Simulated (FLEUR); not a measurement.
RaF2:

```
Ra F
1.0
     0.00000    3.18400    3.18400
     3.18400    0.00000    3.18400
     3.18400    3.18400    0.00000
Ra F
1 2
Cartesian
  0.0000 0.0000 0.0000
  4.7760 4.7760 4.7760
  1.5920 1.5920 1.5920
```

| Property | Result |
| --- | --- |
| Program | FLEUR MaX-R8.1 (later development tree) |
| Task | single point |
| Functional | PBE |
| Potentials or basis | all-electron |
| Basis | FLAPW |
| Kmax | 4.1 1/bohr |
| k mesh | 7 × 7 × 7 |
| Occupations | fermi-dirac, width 0.05 eV |
| Spin | no spin polarisation |
| Gmax | 12.7 1/bohr |
| Muffin-tin radii | Ra 2.66, F 1.91 bohr |
| lmax | Ra 10, F 8 |
| lnonsphr | Ra 10, F 8 |
| Local orbitals a species | Ra 7, F 3 |
| Max iterations | 60 |
| Mixing factor | 0.05 |
| Mixer | Anderson |
| Mixer history | 15 |

On this cell: largest force zero by symmetry; band gap on the k mesh 6.08 eV, indirect (least direct gap 6.23 eV).

The same run follows on a disturbed copy (atoms moved at random, drawn with an rms of 0.05 Å):

```
CELL_PARAMETERS angstrom
0.00000 3.18400 3.18400
3.18400 0.00000 3.18400
3.18400 3.18400 0.00000
ATOMIC_POSITIONS crystal
Ra 0.00467 0.99784 0.99330
F 0.75333 0.74840 0.75717
F 0.25384 0.24842 0.24694
```

Task: What changes?

Result: The energy moves by +1.4 meV/atom; largest force 0.146 eV/Å; band gap on the k mesh 6.08 eV, indirect (least direct gap 6.20 eV).

Forces in eV/Å, atoms in the order of the input:
```
Ra   0.097  0.082  0.006
F   -0.109 -0.097 -0.005
F    0.010  0.016  0.001
```

Caveats: spin-orbit coupling is left out, which moves the levels of the heavy elements; an odd mesh through Γ misses points on the zone boundary, where band edges often lie.

Cost: of two timed runs behind this (PBE single point; inputs of 3 atoms), the shorter needed 58 s of wall time and the longer 24 min, on one thread of Intel Xeon Platinum 8488C (Sapphire Rapids). Launch command: `inpgen -f crystal.txt -profile fastHighL; fleur_MPI`. The hosts were shared with other jobs.
